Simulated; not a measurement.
# Hf4N: a closer look at a trial structure, part 3 of 3

This session takes a relaxed cell of Hf4N and sets out to see whether it has a gap, which orbitals make up the states near it and how charge is shared, tighten the relaxation and test it by its phonons.

DFT PBE, scalar-relativistic, plane waves, PAW. Earlier steps stand in the parts before.

## 5. Variant: mp_grid.shift [0.5, 0.5, 0.5], occupations.method tetrahedron, ecutwfc left out, width left out

input.yaml

```yaml
crystal:
  lattice:
    - [-2.2467187215, 2.2467187215, 4.6065124172]
    - [2.2467187215, -2.2467187215, 4.6065124172]
    - [2.2467187215, 2.2467187215, -4.6065124172]
  atoms:
    - { symbol: Hf, position: [0.0, 0.5, 0.5] }
    - { symbol: Hf, position: [0.5, 0.0, 0.5] }
    - { symbol: Hf, position: [0.241129851, 0.241129851, 0.0] }
    - { symbol: Hf, position: [0.758870149, 0.758870149, 0.0] }
    - { symbol: "N", position: [0.0, 0.0, 0.0] }
kpoints:
  mp_grid: { grid: [12, 12, 12], shift: [0.5, 0.5, 0.5] }
hamiltonian:
  xc: pbe
scf:
  occupations: { method: tetrahedron }
output:
  forces: true
  eigenvalues: true
  stress: true
```

Run with:

```sh
$ dft run input.yaml --threads 1 --pin off --max-ram 2560MiB --backend cpu --events-out ev --progress --plain --runs-dir out
```

What it wrote, cut to the lines that bear on the results:

```text
Warning: output.forces, output.stress, relax.cell or npt_langevin: where a Kohn–Sham band that disperses or a degenerate level is filled in part under the method tetrahedron, the forces or the stress that this run publishes need not agree with its energy (scf.occupations.method in the [...]
Warning: RAYON_NUM_THREADS=1 ignored (pool sized by the plan → 1); use --threads N
[...]
Pseudopotentials: kind: paw
Pseudopotential: Hf, paw, valence charge 26, recommended cutoff 420 eV (normal), Hf.paw
Pseudopotential: N, paw, valence charge 5, recommended cutoff 420 eV (normal), N.paw
[...]
Entropy (-TS):   -0.000019 eV (-0.004 meV/atom)
Fermi energy:    19.737221 eV
[...]
--- Forces (eV/Å), atoms counted from 1 ---
  atom   1  Hf     0.00000000     0.00000000     0.00000000
  atom   2  Hf     0.00000000     0.00000000    -0.00000000
  atom   3  Hf     0.00000000     0.00000000    -0.00822689
  atom   4  Hf    -0.00000000    -0.00000000     0.00822689
  atom   5  N     -0.00000000     0.00000000     0.00000000
[...]
--- Stress (GPa, compression-positive) ---
       -0.130885       0.000000      -0.000000
        0.000000      -0.130885      -0.000000
        0.000000      -0.000000      -0.391668
  P = ⅓ Tr σ = -0.2178 GPa (-2.178 kbar)
--- Band table (eV; the first three rows and the last of 159) ---
[...]
```

Wall time 42 s (1 thread of Intel Xeon Platinum 8488C (Sapphire Rapids), shared host); peak memory 0.9 GiB.

```tsv
run	ending	energy change	pressure (GPa)	gap (eV)	force (eV/Å)	cycles	time
step 4	converged	0	0.0	0.00	0.00	49	4.7 min
variant	converged	0.0 meV/atom (σ→0)	-0.2	0.00	0.01	9	42 s
```

Changing the k-point mesh and smearing hardly moves the energy: 0.0 meV/atom.

## 6. Zone-centre modes

input.yaml

```yaml
crystal:
  lattice:
    - [-2.2467187215, 2.2467187215, 4.6065124172]
    - [2.2467187215, -2.2467187215, 4.6065124172]
    - [2.2467187215, 2.2467187215, -4.6065124172]
  atoms:
    - { symbol: Hf, position: [0.0, 0.5, 0.5] }
    - { symbol: Hf, position: [0.5, 0.0, 0.5] }
    - { symbol: Hf, position: [0.241129851, 0.241129851, 0.0] }
    - { symbol: Hf, position: [0.758870149, 0.758870149, 0.0] }
    - { symbol: "N", position: [0.0, 0.0, 0.0] }
basis:
  ecutwfc: 420
kpoints:
  mp_grid: { grid: [12, 12, 12] }
hamiltonian:
  xc: pbe
scf:
  occupations: { method: fermi_dirac, width: 0.15 }
output:
  eigenvalues: true
phonons:
  method: dfpt
  eigenvectors: true
```

Run with:

```sh
$ dft run input.yaml --threads 1 --pin off --max-ram 2560MiB --backend cpu --events-out ev --progress --plain --runs-dir out
```

What it wrote:

```text
Warning: RAYON_NUM_THREADS=1 ignored (pool sized by the plan → 1); use --threads N
band count auto-derived: 67 (N_el = 109.0; filled up to band 55; 66 by the electrons, moments and atoms)
zone centre: on kpoints.mp_grid the ground state, and the responses unless they are solved on pairs of k-points, stand on 280 of the mesh's 1728 k-points, reduced under 4 symmetry operations, with k and −k counted as one. Each operation leaves every solved displacement unchanged or reverses it
[... 9 set-up lines as earlier in the session ...]
Crystal: 5 atoms, lattice volume = 93.010 Å³
Basis set: ecut = 420 eV, 1831 PW (Γ), exchange–correlation on 80×80×80 points (8 copies of the dense FFT grid, shifted against one another)
Bands: 67, of which v1, the nominal top of the filled ones, is band 55 counted from 1 (54 counted from 0)
[... 1 set-up line as earlier in the session ...]
k-points: 280 of 1728 (irreducible under 4 space group operations, time reversal used)
[... 8 set-up lines as earlier in the session ...]
SCF iter   1: F=—  HF=-63273.119605 eV  |F-HF|=—  |Δ(HF+E_count)|=         —  Δρ=7.44e-3  dr2=9.19e-2  ethr=1.77e-3  ⟨swp⟩=4.5  Hψ=54423  notcnv=0
preconditioner: auto → Kerker (q_TF=auto, 2.801 Å⁻¹)  [metal: Δε(μ)=0.004 eV  Ē_g=17.755 eV  σ=0.150 eV  W_gap=0.01  n_scr=36 (ndim 8)  ℏωp=38.7 eV  f_vac=0.000  D(μ)=3.68/eV (n_scr^D=30)]
SCF iter   2: F=—  HF=-63273.106019 eV  |F-HF|=—  |Δ(HF+E_count)|=   1.36e-2  Δρ=3.49e-3  dr2=1.93e-2  ethr=8.43e-5  ⟨swp⟩=2.0  Hψ=23624  notcnv=0  defer=1
SCF iter   3: F=—  HF=-63273.102880 eV  |F-HF|=—  |Δ(HF+E_count)|=   3.14e-3  Δρ=1.47e-3  dr2=4.02e-3  ethr=1.77e-5  ⟨swp⟩=2.4  Hψ=23655  notcnv=0  defer=1
SCF iter   4: F=—  HF=-63273.102140 eV  |F-HF|=—  |Δ(HF+E_count)|=   7.40e-4  Δρ=6.84e-4  dr2=8.77e-4  ethr=3.69e-6  ⟨swp⟩=2.0  Hψ=29223  notcnv=0  defer=1
SCF iter   5: F=—  HF=-63273.101845 eV  |F-HF|=—  |Δ(HF+E_count)|=   2.95e-4  Δρ=3.14e-4  dr2=1.61e-4  ethr=8.04e-7  ⟨swp⟩=2.0  Hψ=29005  notcnv=0  defer=1
SCF iter   6: F=—  HF=-63273.101791 eV  |F-HF|=—  |Δ(HF+E_count)|=   5.45e-5  Δρ=8.47e-5  dr2=8.01e-6  ethr=1.48e-7  ⟨swp⟩=2.0  Hψ=29171  notcnv=0  defer=1
SCF iter   7: F=—  HF=-63273.101793 eV  |F-HF|=—  |Δ(HF+E_count)|=   2.72e-6  Δρ=2.80e-5  dr2=7.90e-7  ethr=7.35e-9  ⟨swp⟩=2.0  Hψ=33968  notcnv=0  defer=1
SCF iter   8: F=—  HF=-63273.101793 eV  |F-HF|=—  |Δ(HF+E_count)|=   2.17e-7  Δρ=1.78e-5  dr2=2.27e-7  ethr=7.25e-10  ⟨swp⟩=2.9  Hψ=36293  notcnv=0  defer=1
SCF iter   9: F=—  HF=-63273.101793 eV  |F-HF|=—  |Δ(HF+E_count)|=   5.04e-7  Δρ=5.92e-6  dr2=3.18e-8  ethr=2.08e-10  ⟨swp⟩=2.7  Hψ=34541  notcnv=0  defer=1
SCF iter  10: F=—  HF=-63273.101793 eV  |F-HF|=—  |Δ(HF+E_count)|=  6.69e-10  Δρ=1.97e-6  dr2=3.09e-9  ethr=2.92e-11  ⟨swp⟩=2.1  Hψ=33509  notcnv=0  defer=1
SCF iter  11: F=—  HF=-63273.101793 eV  |F-HF|=—  |Δ(HF+E_count)|=  2.91e-11  Δρ=8.06e-7  dr2=5.97e-10  ethr=2.84e-12  ⟨swp⟩=2.0  Hψ=30324  notcnv=0  defer=1
SCF iter  12: F=—  HF=-63273.101793 eV  |F-HF|=—  |Δ(HF+E_count)|=  8.73e-11  Δρ=2.16e-7  dr2=2.66e-11  ethr=1.00e-12  ⟨swp⟩=2.0  Hψ=28543  notcnv=0  defer=1
SCF iter  13: F=-63273.101793 eV  HF=-63273.101793 eV  |F-HF|=2.91e-11  |Δ(HF+E_count)|=  1.46e-11  Δρ=4.55e-8  dr2=2.10e-12  ethr=1.00e-12  ⟨swp⟩=9.1  Hψ=98448  notcnv=0
SCF 1 converged in 13 iterations: F = -63273.101793 eV  dr2 = 2.10e-12
DFPT response loops at Γ: preconditioner auto → Kerker (q_TF=auto, 2.801 Å⁻¹) (partly filled bands, converged f_vac=0.000); β = 1.00, the filter's whole step (`scf.mixing.beta` (0.50) is not read by the response loops under this deck's `scf.mixing.preconditioner`; to damp them name `kerker` or `kerker_dos`, under which they read `scf.mixing.beta`, and type it under 1.00, their step now; both keys bind the ground state too); Broyden in place of MSR1
the run's response loops start from zero, take more passes and end by a threshold: the memory limit or budget leaves too little room for the subspace of the ground state's own states beside the solves, or none could be made (phonons.method)
```

Wall time 30 min (1 thread of Intel Xeon Platinum 8488C (Sapphire Rapids), shared host).

The run hit its time limit, so its numbers aren't used.

## 7. Outcome

What follows sums up all 3 parts.

```
                 quantity                         value
                      gap                  none (metal)
states at the Fermi level          4.06 per eV per cell
            Bader charges  Hf +0.35 to +0.67, N -2.05 e
```

**Reading.** Bands cross the Fermi level: a metal at this level of theory. Of the projected weight within 0.25 eV of the Fermi level, the largest part is Hf 5d (90 %). Charge transfer between the atoms is strong (Bader charges up to 2.0 e). Spin-orbit coupling is left out, which matters for the bands of Hf. The final runs have no spin polarisation, so no magnetic state was tried and one may lie lower.
